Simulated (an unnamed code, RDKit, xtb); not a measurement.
**C3H9FOSi2: ranking a sample of isomers**

A sample of isomers of C3H9FOSi2 is drawn. Aim: find which of them has the lowest free energy at 298.15 K, then its properties. The sample is small against all isomers, and the most stable one of this formula need not be in it.

Plan: many cheap relaxations first (GFN2-xTB), then density-functional screening, relaxation at r2SCAN-D4/def2-SVP, vibrations (at GFN2-xTB) and a final energy. The numbers are computed, not measured.

1 further run of the same task is left out (set aside as unsound or not needed).

### 1 Candidates

Isomers were taken from a list of plausible structures; this is a sample, not all of them. That gives 14 candidates.

```csv
label,SMILES,spin
c068,FC1([SiH2]O[SiH3])CC1,singlet
c101,C[Si@]1(CF)OC[SiH2]1,singlet
c121,FC[C@H]1C[SiH2]O[SiH2]1,singlet
c153,F/C=C\C[SiH2]O[SiH3],singlet
c363,C=C(F)C[SiH2]O[SiH3],singlet
c408,C[Si@@H]1OC[SiH2][C@@H]1F,singlet
c411,O[SiH2]C/C=C(/F)[SiH3],singlet
c618,F[Si@@H]1CCC[SiH2]O1,singlet
c739,CO/C(=C\[SiH3])[SiH2]F,singlet
c750,C[Si@@H]1C[Si@@H](CF)O1,singlet
c752,C=C[Si@H](C)O[SiH2]F,singlet
c822,C=C[Si@](C)(F)O[SiH3],singlet
c940,CO[C@@H]1[SiH2]C[Si@@H]1F,singlet
c978,O[Si@@H]1CCC[Si@H]1F,singlet
```

Candidates are built by distance geometry, with a force field where one applies, in up to four conformers (letters a to d).

### 2 Search with GFN2-xTB

All 40 starts are relaxed the same way. One of them, c121a (taken from a list of plausible isomers, embedded by distance geometry and MMFF94), in full:

The input, start.xyz:

```xyz
16
c121a
C     -1.520581    -0.495656    -0.524104
C     -1.033809     0.177739     0.693306
C     -1.944509    -0.076444     1.982072
F     -0.748992    -0.117685    -1.634004
O      0.714435    -0.245213     2.932490
Si    -0.898667     0.162535     3.573134
Si     0.789457    -0.421981     1.206352
H     -2.554922    -0.256171    -0.758472
H     -1.480887    -1.627693    -0.475886
H     -0.927053     1.275016     0.519131
H     -2.833574     0.593607     1.958046
H     -2.319602    -1.145785     1.937096
H     -1.295281    -0.823855     4.597322
H     -0.888384     1.546814     3.991581
H      1.817193     0.507725     0.654277
H      0.985280    -1.853068     0.893659
```

Launch:

```bash
xtb start.xyz --gfn 2 --opt
```

What it wrote (excerpt; [...] marks lines left out):

```text
* xtb version 6.7.1
[...]
          :  # basis functions                  49          :
[...]
          :  # electrons                        42          :
[...]
          :  Hamiltonian                  GFN2-xTB          :
[...]
          :  net charge                          0          :
          :  unpaired electrons                  0          :
[...]
   *** convergence criteria satisfied after 13 iterations ***
[...]
   *** GEOMETRY OPTIMIZATION CONVERGED AFTER 11 ITERATIONS ***
[...]
   *** convergence criteria satisfied after 3 iterations ***
[...]
         ::                     SUMMARY                     ::
         :::::::::::::::::::::::::::::::::::::::::::::::::::::
         :: total energy             -23.368444913809 Eh    ::
         :: gradient norm              0.000438678852 Eh/a0 ::
         :: HOMO-LUMO gap              5.108559091200 eV    ::
         ::.................................................::
         :: SCC energy               -23.568964919870 Eh    ::
         :: -> isotropic ES            0.068648110525 Eh    ::
         :: -> anisotropic ES          0.002219180870 Eh    ::
         :: -> anisotropic XC         -0.003064839925 Eh    ::
         :: -> dispersion             -0.012346915979 Eh    ::
         :: repulsion energy           0.200520006061 Eh    ::
         :: add. restraining           0.000000000000 Eh    ::
         :: total charge              -0.000000000000 e     ::
         :::::::::::::::::::::::::::::::::::::::::::::::::::::
[...]
        21        2.0000           -0.3905970             -10.6287 (HOMO)
        22                         -0.2028609              -5.5201 (LUMO)
[...]
     #   Z          covCN         q      C6AA      α(0)
     1   6          3.618     0.108    19.242     6.327
     2   6          3.780    -0.136    23.133     6.852
     3   6          3.728    -0.170    23.917     6.982
     4   9          0.784    -0.271    11.992     4.091
     5   8          1.539    -0.472    22.389     6.383
     6  14          3.898     0.541    95.746    18.714
     7  14          3.901     0.557    95.355    18.676
     8   1          0.924     0.042     2.423     2.434
     9   1          0.924     0.036     2.509     2.477
    10   1          0.924     0.027     2.635     2.539
    11   1          0.925     0.017     2.773     2.604
    12   1          0.924     0.018     2.764     2.600
    13   1          0.920    -0.079     4.883     3.456
    14   1          0.919    -0.074     4.745     3.407
[...]
     #   Z sym  total        # sym  WBO       # sym  WBO       # sym  WBO
 ---------------------------------------------------------------------------
     1   6      3.893 --     2      1.013     9      0.975     8      0.971
                             4      0.927
     2   6      3.966 --     3      1.021     1      1.013    10      0.976
                             7      0.853
     3   6      3.975 --     2      1.021    11      0.987    12      0.980
                             6      0.886
     4   9      0.988 --     1      0.927
     5   8      2.285 --     7      1.056     6      1.052
     6  14      3.721 --     5      1.052     3      0.886    14      0.885
                            13      0.883
     7  14      3.680 --     5      1.056    16      0.884    15      0.882
                             2      0.853
     8   1      0.998 --     1      0.971
[...]
molecular dipole:
                 x           y           z       tot (Debye)
 q only:       -0.326      -0.054       0.816
   full:       -0.698      -0.062       0.552       2.267
molecular quadrupole (traceless):
[...]
          | TOTAL ENERGY              -23.368444913809 Eh   |
          | GRADIENT NORM               0.000438678852 Eh/α |
          | HOMO-LUMO GAP               5.108559091200 eV   |
           -------------------------------------------------
[...]
```

### 3 What the search left

40 of the 40 relaxations converged; 4 ended on a minimum already found. 36 distinct structures remain, the lowest 22 here:

```csv
label,start,SMILES after,spin,energy (kcal/mol)
c618a,drawn,F[Si@@H]1CCC[SiH2]O1,singlet,0.0
c752b,drawn,C=C[Si@H](C)O[SiH2]F,singlet,24.1
c752d,drawn,C=C[Si@H](C)O[SiH2]F,singlet,24.5
c752c,drawn,C=C[Si@H](C)O[SiH2]F,singlet,24.6
c822a,drawn,C=C[Si@](C)(F)O[SiH3],singlet,28.8
c822c,drawn,C=C[Si@](C)(F)O[SiH3],singlet,29.0
c822b,drawn,C=C[Si@](C)(F)O[SiH3],singlet,29.3
c121a,drawn,FC[C@H]1C[SiH2]O[SiH2]1,singlet,45.2
c121b,drawn,FC[C@H]1C[SiH2]O[SiH2]1,singlet,45.8
c121c,drawn,FC[C@H]1C[SiH2]O[SiH2]1,singlet,45.8
c978a,drawn,O[Si@@H]1CCC[Si@H]1F,singlet,45.8
c978b,drawn,O[Si@@H]1CCC[Si@H]1F,singlet,45.8
c363a,drawn,C=C(F)C[SiH2]O[SiH3],singlet,52.6
c363d,drawn,C=C(F)C[SiH2]O[SiH3],singlet,52.7
c363b,drawn,C=C(F)C[SiH2]O[SiH3],singlet,52.7
c363c,drawn,C=C(F)C[SiH2]O[SiH3],singlet,52.7
c068c,drawn,FC1([SiH2]O[SiH3])CC1,singlet,52.7
c068a,drawn,FC1([SiH2]O[SiH3])CC1,singlet,53.6
c068b,drawn,FC1([SiH2]O[SiH3])CC1,singlet,53.6
c153a,drawn,F/C=C\C[SiH2]O[SiH3],singlet,55.0
c153c,drawn,F/C=C\C[SiH2]O[SiH3],singlet,55.6
c153b,drawn,F/C=C\C[SiH2]O[SiH3],singlet,55.7
```

### 4 Screening with a density functional

A choice of the minima (the low ones first, few conformers of a pattern, up to a cap) and the lowest that fell apart get a single point at r2SCAN-D4/def2-SVP on the tight-binding geometry, and one at HF/STO-3G for comparison. The lowest singlets are also tried as triplets at the same geometry (label ending in t). Within 30 kcal/mol but not screened, among others: c752c, c822b. The first, c618a:

The input, input.yaml:

```yaml
crystal:
  periodic: [false, false, false]
  atoms:
    - {symbol: C, position_ang: [-1.794343, -2.083434, -0.060177]}
    - {symbol: C, position_ang: [-0.712546, -1.916056, -1.137530]}
    - {symbol: C, position_ang: [0.233232, -0.740691, -0.862475]}
    - {symbol: F, position_ang: [-0.804942, -4.099582, 1.698190]}
    - {symbol: O, position_ang: [0.386240, -1.814655, 1.755141]}
    - {symbol: Si, position_ang: [-1.066977, -2.511059, 1.636827]}
    - {symbol: Si, position_ang: [1.328009, -1.031190, 0.668543]}
    - {symbol: H, position_ang: [-1.809761, -2.154208, 2.825095]}
    - {symbol: H, position_ang: [-2.373731, -1.160078, -0.003830]}
    - {symbol: H, position_ang: [-2.488691, -2.861644, -0.381892]}
    - {symbol: H, position_ang: [-1.204029, -1.759707, -2.103740]}
    - {symbol: H, position_ang: [-0.133482, -2.839650, -1.214895]}
    - {symbol: H, position_ang: [0.848722, -0.573871, -1.747663]}
    - {symbol: H, position_ang: [-0.366433, 0.163710, -0.733832]}
    - {symbol: H, position_ang: [1.700746, 0.205703, 1.348279]}
    - {symbol: H, position_ang: [2.444591, -1.928184, 0.377638]}
basis:
  gaussian:
    orbitals: def2-SVP
hamiltonian:
  xc: {name: r2SCAN}
  dispersion: d4
scf:
  lower_state_search: off
```

Launch:

```bash
dft run input.yaml --threads 4 --pin off --max-ram 7830MiB --events-out events.jsonl --progress --plain --runs-dir runs
```

What it wrote (excerpt; [...] marks lines left out):

```text
Warning: RAYON_NUM_THREADS=4 ignored (pool sized by the plan → 4); use --threads N
Functional definition: r2SCAN
  name "r2SCAN"
[...]
1679 factors; their error is unknown
[...]
mean field -23764.67329914 eV, -873.3356354693 hartree, gradient 3.3e-6 eV, S^2 0.000000; 0 other end points of the search recorded, 0 dependent functions left out
reference -23764.67331106 eV, -873.3356359075 hartree; 36, 36 occupied and 115, 115 virtual orbitals, 1679 factors
Total energy: -23764.78807829 eV, -873.3398535252 hartree
Checks for a lower state left out: stability, starts, cluster_reference, orbital_swaps, neighbouring_geometries, increment
```

Run time: 2.4 s. Hardware: 4 threads of Arm Neoverse V2, shared host; peak memory 0.21 GiB.

Relative energies in kcal/mol, each column from its lowest structure that stays in one piece:

```csv
label,SMILES,spin,GFN2-xTB,HF/STO-3G,r2SCAN-D4/def2-SVP
c618a,F[Si@@H]1CCC[SiH2]O1,singlet,0.0,0.0,0.0
c822c,C=C[Si@](C)(F)O[SiH3],singlet,29.0,46.5,19.0
c822a,C=C[Si@](C)(F)O[SiH3],singlet,28.8,46.5,19.1
c752b,C=C[Si@H](C)O[SiH2]F,singlet,24.1,49.6,21.6
c752d,C=C[Si@H](C)O[SiH2]F,singlet,24.5,50.3,23.3
c822ct,C=C[Si@](C)(F)O[SiH3],triplet,–,–,114.4
c618at,F[Si@@H]1CCC[SiH2]O1,triplet,–,–,154.6
```

### 5 Refinement at r2SCAN-D4/def2-SVP

3 candidates are relaxed at r2SCAN-D4/def2-SVP (chosen among the lowest in one piece, one conformer a pattern). The first, c618a:

The input, input.yaml:

```yaml
crystal:
  periodic: [false, false, false]
  atoms:
    - symbol: C
      position_ang: [-1.794343, -2.083434, -0.060177]
    - symbol: C
      position_ang: [-0.712546, -1.916056, -1.137530]
    - symbol: C
      position_ang: [0.233232, -0.740691, -0.862475]
    - symbol: F
      position_ang: [-0.804942, -4.099582, 1.698190]
    - symbol: O
      position_ang: [0.386240, -1.814655, 1.755141]
    - symbol: Si
      position_ang: [-1.066977, -2.511059, 1.636827]
    - symbol: Si
      position_ang: [1.328009, -1.031190, 0.668543]
    - symbol: H
      position_ang: [-1.809761, -2.154208, 2.825095]
    - symbol: H
      position_ang: [-2.373731, -1.160078, -0.003830]
    - symbol: H
      position_ang: [-2.488691, -2.861644, -0.381892]
    - symbol: H
      position_ang: [-1.204029, -1.759707, -2.103740]
    - symbol: H
      position_ang: [-0.133482, -2.839650, -1.214895]
    - symbol: H
      position_ang: [0.848722, -0.573871, -1.747663]
    - symbol: H
      position_ang: [-0.366433, 0.163710, -0.733832]
    - symbol: H
      position_ang: [1.700746, 0.205703, 1.348279]
    - symbol: H
      position_ang: [2.444591, -1.928184, 0.377638]
basis:
  gaussian:
    orbitals: def2-SVP
hamiltonian:
  xc: {name: r2SCAN}
  dispersion: d4
scf:
  lower_state_search: "off"
relax:
  f_tol: 0.006
```

Launch:

```bash
dft run input.yaml --threads 4 --pin off --max-ram 7830MiB --events-out events.jsonl --progress --plain --runs-dir runs
```

What it wrote (excerpt; [...] marks lines left out):

```text
Warning: RAYON_NUM_THREADS=4 ignored (pool sized by the plan → 4); use --threads N
[...]
[... 2 set-up lines as earlier in the session ...]
[...]
1679 factors; their error is unknown
[...]
mean field -23764.67329801 eV, -873.3356354277 hartree, gradient 2.4e-6 eV, S^2 0.000000; 0 other end points of the search recorded, 0 dependent functions left out
[...]
reference -23764.67330993 eV, -873.3356358659 hartree; 36, 36 occupied and 115, 115 virtual orbitals, 1679 factors
relax step   1: F+E_penalty+E_count = -23764.78806523 eV  Δ(F+E_penalty+E_count) = +0.000e0 eV  max|allowed force component| = 8.063e-1 eV/Å  Δτ_max = 0.0000 Å  (19 SCF iters, accepted)
[...]
relax step   4: F+E_penalty+E_count = -23764.97807665 eV  Δ(F+E_penalty+E_count) = -3.794e-3 eV  max|allowed force component| = 1.062e-1 eV/Å  Δτ_max = 0.0156 Å  (21 SCF iters, accepted)
[...]
Atom 7 at    -1.983715    -2.311186     2.791213 Å, force     0.000001    -0.000079     0.000925 eV/Å
Atom 8 at    -2.371106    -1.140299     0.064567 Å, force     0.000248    -0.000195     0.000096 eV/Å
Atom 9 at    -2.528645    -2.854177    -0.324648 Å, force     0.000241     0.000261    -0.000121 eV/Å
Atom 10 at    -1.214921    -1.768700    -2.104484 Å, force     0.000236    -0.000173    -0.000296 eV/Å
Atom 11 at    -0.151692    -2.863926    -1.228684 Å, force    -0.000085    -0.000232    -0.000160 eV/Å
Atom 12 at     0.911741    -0.592920    -1.727205 Å, force     0.000138    -0.000471    -0.000057 eV/Å
Atom 13 at    -0.329042     0.186903    -0.745642 Å, force     0.000424    -0.000093     0.000013 eV/Å
Atom 14 at     1.861340     0.278061     1.196749 Å, force     0.000469     0.000067     0.000486 eV/Å
Atom 15 at     2.435577    -1.945155     0.388994 Å, force     0.000432     0.000089     0.000220 eV/Å
Dipole moment:    -0.193381     0.327253    -0.404155 e Å
Checks for a lower state left out: stability, starts, cluster_reference, orbital_swaps, neighbouring_geometries, increment
```

Wall time 29 s (4 threads of Arm Neoverse V2, shared host); peak memory 0.23 GiB.

Energy change by step (eV): 0.0000, -0.1638, -0.1862, -0.1900, -0.1922, -0.1937, -0.1951, -0.1959, -0.1963, -0.1963, -0.1964, -0.1964.

After the run. Bond lengths: C1–C2 1.543 Å, C2–C3 1.542 Å, C1–Si6 1.869 Å, F4–Si6 1.628 Å, O5–Si6 1.654 Å, C3–Si7 1.885 Å, O5–Si7 1.679 Å, Si6–H8 1.482 Å, C1–H9 1.107 Å, C1–H10 1.105 Å, C2–H11 1.104 Å, C2–H12 1.107 Å, C3–H13 1.105 Å, C3–H14 1.106 Å, Si7–H15 1.490 Å, Si7–H16 1.494 Å. Some angles: C1–C2–C3 113.1°, C2–C1–Si6 113.1°, C2–C3–Si7 113.2°, C1–Si6–F4 107.9°, C1–Si6–O5 108.5°, F4–Si6–O5 108.2°, Si6–O5–Si7 128.0°, C3–Si7–O5 107.0°, C1–C2–H11 109.2°, C1–C2–H12 109.5°.

### 6 The relaxed candidates

```csv
label,spin,r2SCAN-D4/def2-SVP (kcal/mol),"r2SCAN-D4/def2-SVP, relaxed (kcal/mol)",time
c618a,singlet,0.0,0.0,29 s
c822c,singlet,19.0,18.9,1.7 min
c752b,singlet,21.6,20.8,2.1 min
```

c618a: Bond lengths: C1–C2 1.543 Å, C2–C3 1.542 Å, C1–Si6 1.869 Å, F4–Si6 1.628 Å, O5–Si6 1.654 Å, C3–Si7 1.885 Å, O5–Si7 1.679 Å, Si6–H8 1.482 Å, C1–H9 1.107 Å, C1–H10 1.105 Å, C2–H11 1.104 Å, C2–H12 1.107 Å, C3–H13 1.105 Å, C3–H14 1.106 Å, Si7–H15 1.490 Å, Si7–H16 1.494 Å. Some angles: C1–C2–C3 113.1°, C2–C1–Si6 113.1°, C2–C3–Si7 113.2°, C1–Si6–F4 107.9°, C1–Si6–O5 108.5°, F4–Si6–O5 108.2°, Si6–O5–Si7 128.0°, C3–Si7–O5 107.0°, C1–C2–H11 109.2°, C1–C2–H12 109.5°.

c822c: Bond lengths: C1–C2 1.342 Å, C2–Si6 1.855 Å, C3–Si6 1.852 Å, F4–Si6 1.634 Å, O5–Si6 1.653 Å, O5–Si7 1.663 Å, C1–H8 1.097 Å, C1–H9 1.097 Å, C2–H10 1.100 Å, C3–H11 1.102 Å, C3–H12 1.101 Å, C3–H13 1.102 Å, Si7–H14 1.492 Å, Si7–H15 1.490 Å, Si7–H16 1.493 Å. Some angles: C1–C2–Si6 122.6°, C2–Si6–C3 114.4°, C2–Si6–F4 108.2°, C2–Si6–O5 108.9°, C3–Si6–F4 107.7°, C3–Si6–O5 110.3°, F4–Si6–O5 107.2°, Si6–O5–Si7 143.3°, C1–C2–H10 118.1°, Si6–C2–H10 119.3°.

c752b: Bond lengths: C1–C2 1.343 Å, C2–Si6 1.863 Å, C3–Si6 1.865 Å, O5–Si6 1.675 Å, F4–Si7 1.628 Å, O5–Si7 1.635 Å, C1–H8 1.097 Å, C1–H9 1.097 Å, C2–H10 1.101 Å, Si6–H11 1.498 Å, C3–H12 1.102 Å, C3–H13 1.102 Å, C3–H14 1.102 Å, Si7–H15 1.486 Å, Si7–H16 1.482 Å. Some angles: C1–C2–Si6 123.9°, C2–Si6–C3 111.8°, C2–Si6–O5 108.8°, C3–Si6–O5 108.1°, Si6–O5–Si7 150.0°, F4–Si7–O5 108.9°, C1–C2–H10 117.9°, Si6–C2–H10 118.2°, C2–C1–H8 121.8°, C2–C1–H9 122.0°.

### 7 Vibrations and thermal terms

The lowest few in one piece go on as finalists. In this search the thermal terms come from GFN2-xTB at its own nearest minimum. The first, c618a:

The input, start.xyz:

```xyz
16
c618a
C     -1.795649    -2.080635    -0.033636
C     -0.720457    -1.919803    -1.128788
C      0.247681    -0.750506    -0.858200
F     -0.721310    -4.119127     1.610065
O      0.320210    -1.684913     1.851465
Si    -1.083605    -2.532449     1.634408
Si     1.310197    -1.005764     0.677504
H     -1.983715    -2.311186     2.791213
H     -2.371106    -1.140299     0.064567
H     -2.528645    -2.854177    -0.324648
H     -1.214921    -1.768700    -2.104484
H     -0.151692    -2.863926    -1.228684
H      0.911741    -0.592920    -1.727205
H     -0.329042     0.186903    -0.745642
H      1.861340     0.278061     1.196749
H      2.435577    -1.945155     0.388994
```

Launch:

```bash
xtb start.xyz --gfn 2 --ohess tight
```

What it wrote (excerpt; [...] marks lines left out):

```text
* xtb version 6.7.1
[...]
          :  # basis functions                  49          :
[...]
          :  # electrons                        42          :
[...]
          :  Hamiltonian                  GFN2-xTB          :
[...]
          :  net charge                          0          :
          :  unpaired electrons                  0          :
[...]
   *** convergence criteria satisfied after 13 iterations ***
[...]
   *** GEOMETRY OPTIMIZATION CONVERGED AFTER 12 ITERATIONS ***
[...]
   *** convergence criteria satisfied after 3 iterations ***
[...]
         ::                     SUMMARY                     ::
         :::::::::::::::::::::::::::::::::::::::::::::::::::::
         :: total energy             -23.440465114242 Eh    ::
         :: gradient norm              0.000141248796 Eh/a0 ::
         :: HOMO-LUMO gap              5.347164306817 eV    ::
         ::.................................................::
         :: SCC energy               -23.657035769966 Eh    ::
         :: -> isotropic ES            0.066616417129 Eh    ::
         :: -> anisotropic ES          0.001878034974 Eh    ::
         :: -> anisotropic XC          0.002424421618 Eh    ::
         :: -> dispersion             -0.012479215144 Eh    ::
         :: repulsion energy           0.216570655724 Eh    ::
         :: add. restraining           0.000000000000 Eh    ::
         :: total charge              -0.000000000000 e     ::
         :::::::::::::::::::::::::::::::::::::::::::::::::::::
[...]
        21        2.0000           -0.3863009             -10.5118 (HOMO)
        22                         -0.1897961              -5.1646 (LUMO)
[...]
molecular dipole:
                 x           y           z       tot (Debye)
 q only:        0.040       0.723      -0.231
   full:       -0.243       0.753      -0.568       2.477
molecular quadrupole (traceless):
[...]
          | TOTAL ENERGY              -23.440465114242 Eh   |
          | TOTAL ENTHALPY            -23.314904921663 Eh   |
          | TOTAL FREE ENERGY         -23.358352424134 Eh   |
          | GRADIENT NORM               0.000141309908 Eh/α |
[...]
```

Hardware: 4 threads of Arm Neoverse V2, shared host.

### 8 Zero-point energy and free-energy terms

As xtb prints them, at 298.15 K, with its own treatment of low modes:

```csv
label,SMILES,spin,lowest mode (cm⁻¹),zero-point (kcal/mol),G − E (kcal/mol)
c618a,F[Si@@H]1CCC[SiH2]O1,singlet,54,72.6,51.5
c822c,C=C[Si@](C)(F)O[SiH3],singlet,34,68.8,44.9
c752b,C=C[Si@H](C)O[SiH2]F,singlet,28,69.2,45.7
```

### 9 Last filter: a higher level

Each finalist gets a single point at CCSD(T)/def2-SVP + MP2/def2-TZVPP - MP2/def2-SVP.

c618a, CCSD(T)/def2-SVP:

The input, input.yaml:

```yaml
basis:
  gaussian:
    orbitals: def2-SVP
crystal:
  periodic: [false, false, false]
  atoms:
    - {symbol: C, position_ang: [-1.795649, -2.080635, -0.033636]}
    - {symbol: C, position_ang: [-0.720457, -1.919803, -1.128788]}
    - {symbol: C, position_ang: [0.247681, -0.750506, -0.858200]}
    - {symbol: F, position_ang: [-0.721310, -4.119127, 1.610065]}
    - {symbol: O, position_ang: [0.320210, -1.684913, 1.851465]}
    - {symbol: Si, position_ang: [-1.083605, -2.532449, 1.634408]}
    - {symbol: Si, position_ang: [1.310197, -1.005764, 0.677504]}
    - {symbol: H, position_ang: [-1.983715, -2.311186, 2.791213]}
    - {symbol: H, position_ang: [-2.371106, -1.140299, 0.064567]}
    - {symbol: H, position_ang: [-2.528645, -2.854177, -0.324648]}
    - {symbol: H, position_ang: [-1.214921, -1.768700, -2.104484]}
    - {symbol: H, position_ang: [-0.151692, -2.863926, -1.228684]}
    - {symbol: H, position_ang: [0.911741, -0.592920, -1.727205]}
    - {symbol: H, position_ang: [-0.329042, 0.186903, -0.745642]}
    - {symbol: H, position_ang: [1.861340, 0.278061, 1.196749]}
    - {symbol: H, position_ang: [2.435577, -1.945155, 0.388994]}
correlation:
  method: ccsd_t
  frozen_orbitals: {O: 1, Si: 5, F: 1, C: 1, H: 0}
```

Launch:

```bash
dft run input.yaml --threads 4 --pin off --max-ram 7830MiB --events-out events.jsonl --progress --plain --runs-dir runs
```

What it wrote (excerpt; [...] marks lines left out):

```text
Warning: RAYON_NUM_THREADS=4 ignored (pool sized by the plan → 4); use --threads N
Functional definition: HF
  name "HF"
[...]
1492 factors; integrals over basis functions are off by at most 1.2e-3 eV
[...]
mean field -23695.07998807 eV, -870.7781284597 hartree, gradient 2.1e-6 eV, S^2 0.000000; 0 other end points of the search recorded, 0 dependent functions left out
15 core orbitals not correlated: weight in the atoms' cores, before any rotation towards them, 1.000 or more for the frozen orbitals, at most 0.000 for the correlated occupied ones
reference -23695.07998807 eV, -870.7781284597 hartree; 21, 21 occupied and 115, 115 virtual orbitals, 1492 factors
second order -26.61235697 eV of doubles, -0.00000000 eV of singles
cycle   1  -27.57288294 eV  change   -9.6e-1 eV  update   1.2e-1
[...]
cycle   8  -28.41471105 eV  change    4.9e-5 eV  update   3.8e-5
perturbative correction -0.74684996 eV, -0.0274462299 hartree
Total energy: -23724.24154909 eV, -871.8497960605 hartree
```

It took 33 s on 4 threads of Arm Neoverse V2, shared host; peak memory 1.3 GiB.

[end of part 1 of 2]
